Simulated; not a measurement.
# MgZn2Te3: one candidate of a structure search, part 2 of 4

Where does this trial cell of MgZn2Te3 go when cell and atoms are let free?

DFT PBE, scalar-relativistic, plane waves, PAW.

## Step 3: Rough relaxation on the coarse mesh

Input file input.yaml:

```yaml
crystal:
  lattice:
    - [4.13533805, 0.0, 0.0]
    - [-2.06766902, 3.5813078, 0.0]
    - [0.0, 0.0, 10.12946813]
  atoms:
    - { symbol: Mg, position: [0.0, 0.0, 0.0] }
    - { symbol: Zn, position: [0.33333333, 0.66666667, 0.66666667] }
    - { symbol: Zn, position: [0.66666667, 0.33333333, 0.33333333] }
    - { symbol: Te, position: [0.33333333, 0.66666667, 0.91666667] }
    - { symbol: Te, position: [0.66666667, 0.33333333, 0.58333333] }
    - { symbol: Te, position: [0.0, 0.0, 0.25] }
basis:
  ecutwfc: 420
kpoints:
  mp_grid: { grid: [6, 6, 2] }
hamiltonian:
  xc: pbe
scf:
  occupations: { method: gaussian, width: 0.1 }
  lower_state_search: "off"
output:
  forces: true
  stress: true
  eigenvalues: true
relax:
  adjacent_minimum: "off"
  f_tol: 0.04
  max_steps: 70
  cell: { stress_tol: 0.4 }
```

Run with:

```
$ dft run input.yaml --threads 1 --pin off --max-ram 2560MiB --backend cpu --events-out ev --progress --plain --runs-dir out
```

Output:

```text
Warning: RAYON_NUM_THREADS=1 ignored (pool sized by the plan → 1); use --threads N
Engine: dft, x86_64-unknown-linux-gnu
Pseudopotentials: kind: paw
Pseudopotential: Mg, paw, valence charge 10, recommended cutoff 420 eV (normal), Mg.paw
Pseudopotential: Zn, paw, valence charge 12, recommended cutoff 420 eV (normal), Zn.paw
Pseudopotential: Te, paw, valence charge 16, recommended cutoff 420 eV (normal), Te.paw
Functional definition: PBE
  parameter kappa = 0.804
  parameter beta = 0.06672455060314922
  exchange = pbe_x(kappa = kappa, mu = beta*pi^2/3)
  correlation = pbe_c(beta = beta)
Crystal: 6 atoms, lattice volume = 150.017 Å³
Basis set: ecut = 420 eV, 2877 PW (Γ), exchange–correlation on 60×60×144 points (8 copies of the dense FFT grid, shifted against one another)
Bands: 50, of which v1, the nominal top of the filled ones, is band 41 counted from 1 (40 counted from 0)
Symmetry: 6 space group operations
Space group: P3m1 (ITA 156), of the structure as read, at distance tolerance 5.3e-5 Å
k-points: 14 of 72 (time reversal used)
Non-local potential: Mg, projectors of the file, l = 0: 3, l = 1: 2, l = 2: 1
Non-local potential: Zn, projectors of the file, l = 0: 2, l = 1: 2, l = 2: 3, l = 3: 1
Non-local potential: Te, projectors of the file, l = 0: 2, l = 1: 2, l = 2: 2, l = 3: 2
PAW form: soft (Blöchl's): semilocal exchange-correlation on the pseudo side does not see the compensation charge
PAW one-centre angular grid: Mg, 110 points (default); XC on 64 Gauss nodes
PAW one-centre angular grid: Zn, 590 points (default); XC on 64 Gauss nodes
PAW one-centre angular grid: Te, 590 points (default); XC on 64 Gauss nodes
Initial density: superposition of atomic densities (neutral atoms: chi_scale 0, normalization atom), corrected by the library's trained network
Initial wavefunctions: pseudopotential atomic-orbital guess
Functional: x = pbe(κ = 0.804, μ = 0.2195149727645171), c = pbe(β = 0.06672455060314922)
SCF iter   1: F=—  HF=-29503.874299 eV  |F-HF|=—  |Δ(HF+E_count)|=         —  Δρ=1.06e-3  dr2=9.52e-3  ethr=1.77e-3  ⟨swp⟩=10.3  Hψ=3309  notcnv=0  defer=1
preconditioner: auto → Resta (q_TF=auto, 2.467 Å⁻¹)  ε∞=4.6  [insulator: Δε(μ)=2.009 eV  Ē_g=10.629 eV  σ=0.100 eV  W_gap=1.00  n_scr=36 (ndim 8)  ℏωp=20.1 eV  f_vac=0.055  D(μ)=0.00/eV (n_scr^D=0)  ε∞_Penn≈4.6]
SCF iter   2: F=—  HF=-29503.871254 eV  |F-HF|=—  |Δ(HF+E_count)|=   3.05e-3  Δρ=6.01e-4  dr2=1.90e-3  ethr=1.16e-5  ⟨swp⟩=2.0  Hψ=1337  notcnv=0  defer=3
SCF iter   3: F=—  HF=-29503.870739 eV  |F-HF|=—  |Δ(HF+E_count)|=   5.15e-4  Δρ=2.06e-4  dr2=2.30e-4  ethr=2.31e-6  ⟨swp⟩=2.1  Hψ=1143  notcnv=0  defer=3
SCF iter   4: F=—  HF=-29503.870689 eV  |F-HF|=—  |Δ(HF+E_count)|=   4.96e-5  Δρ=1.10e-4  dr2=3.95e-5  ethr=2.80e-7  ⟨swp⟩=2.8  Hψ=1114  notcnv=0  defer=3
SCF iter   5: F=—  HF=-29503.870660 eV  |F-HF|=—  |Δ(HF+E_count)|=   2.98e-5  Δρ=1.26e-4  dr2=1.72e-5  ethr=4.82e-8  ⟨swp⟩=2.1  Hψ=975  notcnv=0  defer=3
SCF iter   6: F=—  HF=-29503.870652 eV  |F-HF|=—  |Δ(HF+E_count)|=   7.57e-6  Δρ=2.76e-5  dr2=1.60e-6  ethr=2.10e-8  ⟨swp⟩=2.0  Hψ=919  notcnv=0  defer=3
SCF iter   7: F=—  HF=-29503.870653 eV  |F-HF|=—  |Δ(HF+E_count)|=   6.00e-7  Δρ=7.60e-6  dr2=1.27e-7  ethr=1.95e-9  ⟨swp⟩=2.0  Hψ=977  notcnv=0  defer=3
SCF iter   8: F=-29503.870653 eV  HF=-29503.870653 eV  |F-HF|=1.62e-8  |Δ(HF+E_count)|=   1.35e-7  Δρ=2.82e-6  dr2=1.41e-8  ethr=1.22e-10  ⟨swp⟩=10.9  Hψ=3213  notcnv=0
SCF 1 converged in 8 iterations: F = -29503.870653 eV  dr2 = 1.41e-8
relax step   1: F+E_penalty+E_count = -29503.87065275 eV  Δ(F+E_penalty+E_count) = +0.000e0 eV  max|allowed force component| = 8.972e-1 eV/Å  Δτ_max = 0.0000 Å  P = +14.153 GPa  Ω = 150.017 Å³  (8 SCF iters, dr2 threshold 1.00e-7 eV, accepted)
Crystal: 6 atoms, lattice volume = 173.083 Å³
Basis set: ecut = 420 eV, 3401 PW (Γ), exchange–correlation on 60×60×144 points (8 copies of the dense FFT grid, shifted against one another)
Initial density: handed on by an earlier stage of this run
Initial wavefunctions: those handed on with the density
iter 1 solved again at ethr=1.54e-4 eV; its pass at ethr=3.10e-3 eV (dr2=1.26e-1 eV) is discarded
SCF iter   1: F=—  HF=-29505.148459 eV  |F-HF|=—  |Δ(HF+E_count)|=         —  Δρ=6.00e-3  dr2=1.26e-1  ethr=1.54e-4  ⟨swp⟩=1.5  Hψ=3840  notcnv=0
preconditioner: auto → Resta (q_TF=auto, 2.409 Å⁻¹)  ε∞=4.4  [insulator: Δε(μ)=1.536 eV  Ē_g=10.152 eV  σ=0.100 eV  W_gap=1.00  n_scr=38 (ndim 8)  ℏωp=18.7 eV  f_vac=0.120  D(μ)=0.00/eV (n_scr^D=0)  ε∞_Penn≈4.4]
SCF iter   2: F=—  HF=-29505.127947 eV  |F-HF|=—  |Δ(HF+E_count)|=   2.05e-2  Δρ=2.95e-3  dr2=2.87e-2  ethr=1.54e-4  ⟨swp⟩=2.2  Hψ=862  notcnv=0
SCF iter   3: F=—  HF=-29505.127432 eV  |F-HF|=—  |Δ(HF+E_count)|=   5.15e-4  Δρ=2.13e-3  dr2=6.39e-3  ethr=3.50e-5  ⟨swp⟩=2.0  Hψ=1083  notcnv=0  defer=2
SCF iter   4: F=—  HF=-29505.125975 eV  |F-HF|=—  |Δ(HF+E_count)|=   1.46e-3  Δρ=7.86e-4  dr2=1.79e-3  ethr=7.79e-6  ⟨swp⟩=2.0  Hψ=1067  notcnv=0  defer=2
SCF iter   5: F=—  HF=-29505.126487 eV  |F-HF|=—  |Δ(HF+E_count)|=   5.12e-4  Δρ=2.58e-4  dr2=2.32e-4  ethr=2.18e-6  ⟨swp⟩=2.0  Hψ=986  notcnv=0  defer=2
SCF iter   6: F=—  HF=-29505.126744 eV  |F-HF|=—  |Δ(HF+E_count)|=   2.57e-4  Δρ=6.99e-5  dr2=1.11e-5  ethr=2.84e-7  ⟨swp⟩=2.0  Hψ=980  notcnv=0  defer=2
SCF iter   7: F=—  HF=-29505.126775 eV  |F-HF|=—  |Δ(HF+E_count)|=   3.08e-5  Δρ=2.30e-5  dr2=9.22e-7  ethr=1.35e-8  ⟨swp⟩=2.0  Hψ=998  notcnv=0  defer=2
SCF iter   8: F=-29505.126777 eV  HF=-29505.126777 eV  |F-HF|=2.22e-8  |Δ(HF+E_count)|=   1.95e-6  Δρ=9.37e-6  dr2=1.12e-7  ethr=7.32e-10  ⟨swp⟩=11.1  Hψ=3590  notcnv=0
SCF 2 converged in 8 iterations: F = -29505.126777 eV  dr2 = 1.12e-7
relax step   2: F+E_penalty+E_count = -29505.12677655 eV  Δ(F+E_penalty+E_count) = -1.256e0 eV  max|allowed force component| = 1.106e-1 eV/Å  Δτ_max = 0.0829 Å  P = +3.560 GPa  Ω = 173.083 Å³  energy of the carried Pulay correction = -6.067e-3 eV  (8 SCF iters, dr2 threshold 6.00e-7 eV, accepted)
Crystal: 6 atoms, lattice volume = 182.648 Å³
Basis set: ecut = 420 eV, 3607 PW (Γ), exchange–correlation on 60×60×144 points (8 copies of the dense FFT grid, shifted against one another)
iter 1 solved again at ethr=1.49e-5 eV; its pass at ethr=3.10e-3 eV (dr2=1.22e-2 eV) is discarded
SCF iter   1: F=—  HF=-29505.259840 eV  |F-HF|=—  |Δ(HF+E_count)|=         —  Δρ=2.02e-3  dr2=1.29e-2  ethr=1.49e-5  ⟨swp⟩=2.0  Hψ=3661  notcnv=0
preconditioner: auto → Resta (q_TF=auto, 2.387 Å⁻¹)  ε∞=4.4  [insulator: Δε(μ)=1.303 eV  Ē_g=9.878 eV  σ=0.100 eV  W_gap=1.00  n_scr=38 (ndim 8)  ℏωp=18.2 eV  f_vac=0.119  D(μ)=0.00/eV (n_scr^D=0)  ε∞_Penn≈4.4]
SCF iter   2: F=—  HF=-29505.257662 eV  |F-HF|=—  |Δ(HF+E_count)|=   2.18e-3  Δρ=1.08e-3  dr2=3.54e-3  ethr=1.49e-5  ⟨swp⟩=1.9  Hψ=729  notcnv=0
SCF iter   3: F=—  HF=-29505.257519 eV  |F-HF|=—  |Δ(HF+E_count)|=   1.43e-4  Δρ=5.24e-4  dr2=4.77e-4  ethr=4.31e-6  ⟨swp⟩=2.0  Hψ=1232  notcnv=0
SCF iter   4: F=—  HF=-29505.257537 eV  |F-HF|=—  |Δ(HF+E_count)|=   1.76e-5  Δρ=3.52e-4  dr2=2.05e-4  ethr=5.81e-7  ⟨swp⟩=3.1  Hψ=1057  notcnv=0
SCF iter   5: F=—  HF=-29505.257530 eV  |F-HF|=—  |Δ(HF+E_count)|=   6.49e-6  Δρ=1.21e-4  dr2=4.00e-5  ethr=2.50e-7  ⟨swp⟩=2.0  Hψ=910  notcnv=0
SCF iter   6: F=—  HF=-29505.257551 eV  |F-HF|=—  |Δ(HF+E_count)|=   2.06e-5  Δρ=3.37e-5  dr2=3.61e-6  ethr=4.88e-8  ⟨swp⟩=2.0  Hψ=1008  notcnv=0
SCF iter   7: F=-29505.257555 eV  HF=-29505.257555 eV  |F-HF|=2.08e-7  |Δ(HF+E_count)|=   4.62e-6  Δρ=8.47e-6  dr2=1.66e-7  ethr=7.32e-10  ⟨swp⟩=6.6  Hψ=3967  notcnv=0
SCF 3 converged in 7 iterations: F = -29505.257555 eV  dr2 = 1.66e-7
relax step   3: F+E_penalty+E_count = -29505.25755549 eV  Δ(F+E_penalty+E_count) = -1.308e-1 eV  max|allowed force component| = 7.232e-2 eV/Å  Δτ_max = 0.0241 Å  P = +0.872 GPa  Ω = 182.648 Å³  energy of the carried Pulay correction = -8.338e-3 eV  (7 SCF iters, dr2 threshold 6.00e-7 eV, accepted)
Crystal: 6 atoms, lattice volume = 186.040 Å³
Basis set: ecut = 420 eV, 3691 PW (Γ), exchange–correlation on 60×60×144 points (8 copies of the dense FFT grid, shifted against one another)
iter 1 solved again at ethr=2.36e-6 eV; its pass at ethr=3.10e-3 eV (dr2=1.94e-3 eV) is discarded
SCF iter   1: F=—  HF=-29505.268268 eV  |F-HF|=—  |Δ(HF+E_count)|=         —  Δρ=8.01e-4  dr2=1.94e-3  ethr=2.36e-6  ⟨swp⟩=1.3  Hψ=3751  notcnv=0
preconditioner: auto → Resta (q_TF=auto, 2.380 Å⁻¹)  ε∞=4.4  [insulator: Δε(μ)=1.234 eV  Ē_g=9.799 eV  σ=0.100 eV  W_gap=1.00  n_scr=50 (ndim 8)  ℏωp=18.1 eV  f_vac=0.119  D(μ)=0.00/eV (n_scr^D=0)  ε∞_Penn≈4.4]
SCF iter   2: F=—  HF=-29505.267909 eV  |F-HF|=—  |Δ(HF+E_count)|=   3.59e-4  Δρ=4.30e-4  dr2=5.09e-4  ethr=2.36e-6  ⟨swp⟩=1.8  Hψ=718  notcnv=0
SCF iter   3: F=—  HF=-29505.267884 eV  |F-HF|=—  |Δ(HF+E_count)|=   2.55e-5  Δρ=1.48e-4  dr2=5.32e-5  ethr=6.21e-7  ⟨swp⟩=2.0  Hψ=943  notcnv=0
SCF iter   4: F=—  HF=-29505.267904 eV  |F-HF|=—  |Δ(HF+E_count)|=   1.97e-5  Δρ=1.70e-4  dr2=3.67e-5  ethr=6.49e-8  ⟨swp⟩=3.0  Hψ=1139  notcnv=0
SCF iter   5: F=—  HF=-29505.267888 eV  |F-HF|=—  |Δ(HF+E_count)|=   1.52e-5  Δρ=2.64e-5  dr2=2.24e-6  ethr=4.48e-8  ⟨swp⟩=2.6  Hψ=972  notcnv=0
SCF iter   6: F=-29505.267892 eV  HF=-29505.267891 eV  |F-HF|=3.32e-7  |Δ(HF+E_count)|=   3.06e-6  Δρ=8.37e-6  dr2=1.95e-7  ethr=7.32e-10  ⟨swp⟩=8.5  Hψ=3561  notcnv=0
SCF 4 converged in 6 iterations: F = -29505.267892 eV  dr2 = 1.95e-7
relax step   4: F+E_penalty+E_count = -29505.26789180 eV  Δ(F+E_penalty+E_count) = -1.034e-2 eV  max|allowed force component| = 1.727e-2 eV/Å  Δτ_max = 0.0125 Å  P = +0.091 GPa  Ω = 186.040 Å³  energy of the carried Pulay correction = -9.112e-3 eV  (6 SCF iters, dr2 threshold 6.00e-7 eV, accepted)
Basis set: ecut = 420 eV, 3691 PW (Γ), exchange–correlation on 60×60×150 points (8 copies of the dense FFT grid, shifted against one another)
Initial wavefunctions: pseudopotential atomic-orbital guess (no wavefunctions were taken with the density)
iter 1 solved again at ethr=9.77e-7 eV; its pass at ethr=3.10e-3 eV (dr2=8.01e-4 eV) is discarded
SCF iter   1: F=—  HF=-29505.239125 eV  |F-HF|=—  |Δ(HF+E_count)|=         —  Δρ=1.07e-3  dr2=8.06e-5  ethr=9.77e-7  ⟨swp⟩=3.0  Hψ=5047  notcnv=0
preconditioner: auto → Resta (q_TF=auto, 2.380 Å⁻¹)  ε∞=4.4  [insulator: Δε(μ)=1.238 eV  Ē_g=9.798 eV  σ=0.100 eV  W_gap=1.00  n_scr=50 (ndim 8)  ℏωp=18.1 eV  f_vac=0.115  D(μ)=0.00/eV (n_scr^D=0)  ε∞_Penn≈4.4]
SCF iter   2: F=—  HF=-29505.267955 eV  |F-HF|=—  |Δ(HF+E_count)|=   2.88e-2  Δρ=5.38e-4  dr2=1.65e-5  ethr=9.83e-8  ⟨swp⟩=2.0  Hψ=1008  notcnv=0
SCF iter   3: F=—  HF=-29505.278534 eV  |F-HF|=—  |Δ(HF+E_count)|=   1.06e-2  Δρ=7.38e-5  dr2=1.11e-6  ethr=2.01e-8  ⟨swp⟩=2.2  Hψ=1023  notcnv=0
SCF iter   4: F=—  HF=-29505.278752 eV  |F-HF|=—  |Δ(HF+E_count)|=   2.18e-4  Δρ=1.64e-5  dr2=3.73e-7  ethr=1.35e-9  ⟨swp⟩=2.0  Hψ=1048  notcnv=0
SCF iter   5: F=—  HF=-29505.278755 eV  |F-HF|=—  |Δ(HF+E_count)|=   3.40e-6  Δρ=8.92e-6  dr2=1.64e-7  ethr=4.55e-10  ⟨swp⟩=2.0  Hψ=966  notcnv=0
SCF iter   6: F=—  HF=-29505.278756 eV  |F-HF|=—  |Δ(HF+E_count)|=   6.19e-7  Δρ=2.53e-6  dr2=2.85e-8  ethr=2.00e-10  ⟨swp⟩=2.0  Hψ=968  notcnv=0
SCF iter   7: F=-29505.278756 eV  HF=-29505.278756 eV  |F-HF|=1.46e-8  |Δ(HF+E_count)|=   3.61e-8  Δρ=1.46e-6  dr2=2.72e-9  ethr=4.68e-12  ⟨swp⟩=4.2  Hψ=3152  notcnv=0
SCF 5 converged in 7 iterations: F = -29505.278756 eV  dr2 = 2.72e-9
relax step   5: F+E_penalty+E_count = -29505.27875592 eV  Δ(F+E_penalty+E_count) = -1.086e-2 eV  max|allowed force component| = 1.746e-2 eV/Å  Δτ_max = 0.0000 Å  P = +0.141 GPa  Ω = 186.040 Å³  stress off target by 1.96e-1 GPa  SCF on the basis re-selected at this cell (its energy is not comparable with the rows above)  (7 SCF iters)
basis re-selected at this cell: Δ(F+E_penalty+E_count) = -1.086e-2 eV, ΔP = +0.050 GPa vs the last step (what re-selecting the basis moved, of the pressure what is left beyond the Pulay correction that the steps carried, after the strain that the cell walked since its last selection, with what the two solves' SCF thresholds leave and, on support functions, any second-order correction that the steps lacked; it is no measure of the basis error at this ecutwfc). The dense FFT grid was sized anew with the basis: this SCF ran on 30×30×75 points, the steps before it on 30×30×72, so part of this shift can come from that change (see relax.cell in the input reference). This SCF's stress stands 1.96e-1 GPa from its target on what of the cell is left free (relax.cell.stress_tol is 4.00e-1 GPa) and its largest allowed force component is 1.75e-2 eV/Å (relax.f_tol is 4.00e-2 eV/Å): within both
SCF converged after 7 iterations
Free energy (F): -29505.278756 eV
Harris-Foulkes:  -29505.278756 eV  (|F-HF|=1.46e-8)
Internal energy: -29505.278756 eV  (E = F + TS)
E sigma→0 (E₀):  -29505.278756 eV
Fermi energy:    6.303918 eV
--- Per-component energies (eV) ---
  E_band       = -1239.008032
  E_kinetic    = 877.934152
  E_local      = -10189.392016  (includes V_loc(G=0)·N_el)
  E_nonlocal   = 393.893951
  E_hartree    = 5048.111222
  E_xc         = -674.607276
  E_vxc        = -451.566023  (∫ρ·V_xc dr)
  E_paw        = -17937.640725  (= ΣΔE_a)
  E_vpaw       = -1966.093661  (= ΣTr[D̂ρ^β])
  E_aug_tail   = -0.001288  (compensation charges beyond the density's cutoff)
  E_ewald      = -7023.576777
  E_smearing   = -0.000000  (= −TS)
  E_closure    = 0.000000  (closes the sum)
  Σ components = -29505.278756   (vs F -29505.278756, Δ=0.00e0)
--- Forces (eV/Å), atoms counted from 1 ---
  atom   1  Mg     0.00000000     0.00000000    -0.01745752
  atom   2  Zn     0.00000000     0.00000000     0.00459019
  atom   3  Zn     0.00000000     0.00000000     0.01079788
  atom   4  Te     0.00000000     0.00000000     0.01310358
  atom   5  Te    -0.00000000    -0.00000000    -0.01617655
  atom   6  Te     0.00000000    -0.00000000     0.00514380
  max |Σ_I F_I| component: 1.39e-6 eV/Å
--- Stress (GPa, compression-positive) ---
        0.113370       0.000000      -0.000000
        0.000000       0.113370      -0.000000
       -0.000000      -0.000000       0.196496
  P = ⅓ Tr σ = 0.1411 GPa (1.411 kbar)
--- Band table (eV; the first three rows and the last of 14) ---
  k-point 0: bands = ["-69.6898", "-36.4461", "-36.4461", "-36.4409", "-30.2649", "-30.2649", "-30.2594", "-30.2545", "-30.2545", "-30.1876", "-30.1876", "-30.1561", "-30.1561", "-30.1523", "-29.8693", "-29.8527", "-29.8527", "-29.8169", "-29.8169", "-5.4530", "-4.9657", "-4.7232", "-0.8650", "-0.8650", "-0.8341", "-0.8341", "-0.8292", "-0.6981", "-0.6863", "-0.6863", "-0.6725", "-0.6725", "1.8641", "2.4481", "5.0525", "5.0525", "5.2103", "5.2103", "5.6452", "5.6844", "5.6844", "6.9178", "7.5320", "8.7842", "10.3790", "10.3790", "10.4238", "10.8872", "10.8872", "11.2774"]
  k-point 1: bands = ["-69.6898", "-36.4461", "-36.4461", "-36.4409", "-30.2649", "-30.2649", "-30.2594", "-30.2545", "-30.2545", "-30.1876", "-30.1876", "-30.1561", "-30.1561", "-30.1523", "-29.8693", "-29.8527", "-29.8527", "-29.8169", "-29.8169", "-5.3977", "-5.1175", "-4.6197", "-0.8651", "-0.8651", "-0.8459", "-0.8340", "-0.8340", "-0.6862", "-0.6862", "-0.6725", "-0.6725", "-0.6477", "1.3267", "3.7191", "4.3121", "4.9834", "4.9834", "5.3766", "5.3766", "5.5780", "5.5780", "7.4589", "7.6551", "9.0292", "10.3732", "10.5778", "10.5778", "10.7556", "10.7556", "10.9781"]
  k-point 2: bands = ["-69.6898", "-36.4461", "-36.4461", "-36.4409", "-30.2649", "-30.2647", "-30.2593", "-30.2545", "-30.2545", "-30.1876", "-30.1873", "-30.1561", "-30.1561", "-30.1522", "-29.8692", "-29.8529", "-29.8527", "-29.8169", "-29.8166", "-5.3130", "-4.8622", "-4.6268", "-0.8512", "-0.8492", "-0.8276", "-0.8156", "-0.8061", "-0.7088", "-0.6879", "-0.6872", "-0.6709", "-0.6465", "1.8770", "2.4619", "3.9726", "4.1929", "4.4730", "4.6626", "5.1012", "5.4051", "5.4575", "8.0350", "8.5028", "9.5169", "10.2113", "10.3271", "10.8432", "10.8733", "11.0801", "11.4091"]
  k-point 13: bands = ["-69.6898", "-36.4462", "-36.4462", "-36.4409", "-30.2645", "-30.2643", "-30.2588", "-30.2546", "-30.2546", "-30.1871", "-30.1869", "-30.1563", "-30.1562", "-30.1517", "-29.8688", "-29.8531", "-29.8528", "-29.8165", "-29.8164", "-4.6448", "-4.5136", "-4.2760", "-0.8041", "-0.7927", "-0.7851", "-0.7308", "-0.7066", "-0.7012", "-0.6841", "-0.6838", "-0.5164", "-0.4862", "1.2669", "1.3092", "2.3842", "3.2138", "3.3821", "3.3865", "4.1352", "4.1671", "4.1864", "9.3825", "9.5487", "10.1110", "10.2845", "10.3614", "10.6633", "11.6121", "11.6674", "12.3725"]
--- Relaxed structure (4 steps of the walk, 4 accepted, 1 SCFs on fresh bases) ---
  F+E_penalty+E_count = -29505.27875592 eV   max|allowed force component| = 1.746e-2 eV/Å   (the final SCF, on the basis selected at the relaxed cell)
  cell:  # Å, volume = 186.0402 Å³
    - [4.436216465028466, -3.096785034369663e-9, -1.1760102578467313e-26]
    - [-2.218108229832338, 3.8418761569498447, 1.992981354264194e-17]
    - [1.0543921273939292e-26, 5.637002519850808e-17, 10.915677680084011]
  atoms:
    - { symbol: Mg, position: [7.663829695679704e-20, 1.5327659404926587e-19, 0.0014643398225550597] }
    - { symbol: Zn, position: [0.3333333333333333, 0.6666666666666666, 0.6610761235934949] }
    - { symbol: Zn, position: [0.6666666666666667, 0.3333333333333333, 0.338599142925131] }
    - { symbol: Te, position: [0.3333333333333333, 0.6666666666666666, 0.9061092858120092] }
    - { symbol: Te, position: [0.6666666666666667, 0.3333333333333333, 0.5833959489328737] }
    - { symbol: Te, position: [4.896154812434679e-19, 9.792309633536666e-19, 0.2593551589139361] }
```

Wall time 2.1 min (1 thread of Intel Xeon at 2.50GHz (Skylake/Cascade Lake), shared host); peak memory 0.47 GiB.

Relaxation path:

| step | E - E(step 1) (eV/cell) | largest force component (eV/Å) | pressure (GPa) | volume (Å³) |
| --- | --- | --- | --- | --- |
| 1 | 0.0000 | 0.8972 | 14.15 | 150.02 |
| 2 | -1.2561 | 0.1106 | 3.56 | 173.08 |
| 3 | -1.3869 | 0.0723 | 0.87 | 182.65 |
| 4 | -1.3972 | 0.0173 | 0.09 | 186.04 |
| 5 | -1.4081 | 0.0175 | 0.14 | 186.04 |

Step 1 is the start. Step 5 repeats the geometry before it on a plane-wave basis chosen anew for that cell, so its energy need not be comparable with the rows above.

|  | before | after | change |
| --- | --- | --- | --- |
| a (Å) | 4.135 | 4.436 | +7.3 % |
| b (Å) | 4.135 | 4.436 | +7.3 % |
| c (Å) | 10.129 | 10.916 | +7.8 % |
| volume (Å³/atom) | 25.00 | 31.01 | +24.0 % |
| shortest distance (Å) | 2.532 | 2.672 | +5.5 % |
| space group (0.01 Å) | P3m1 | P3m1 | same |

The run keeps the 6 symmetry operations of the start, so it could not have lowered the symmetry.

(Part 2 of 4 ends here.)
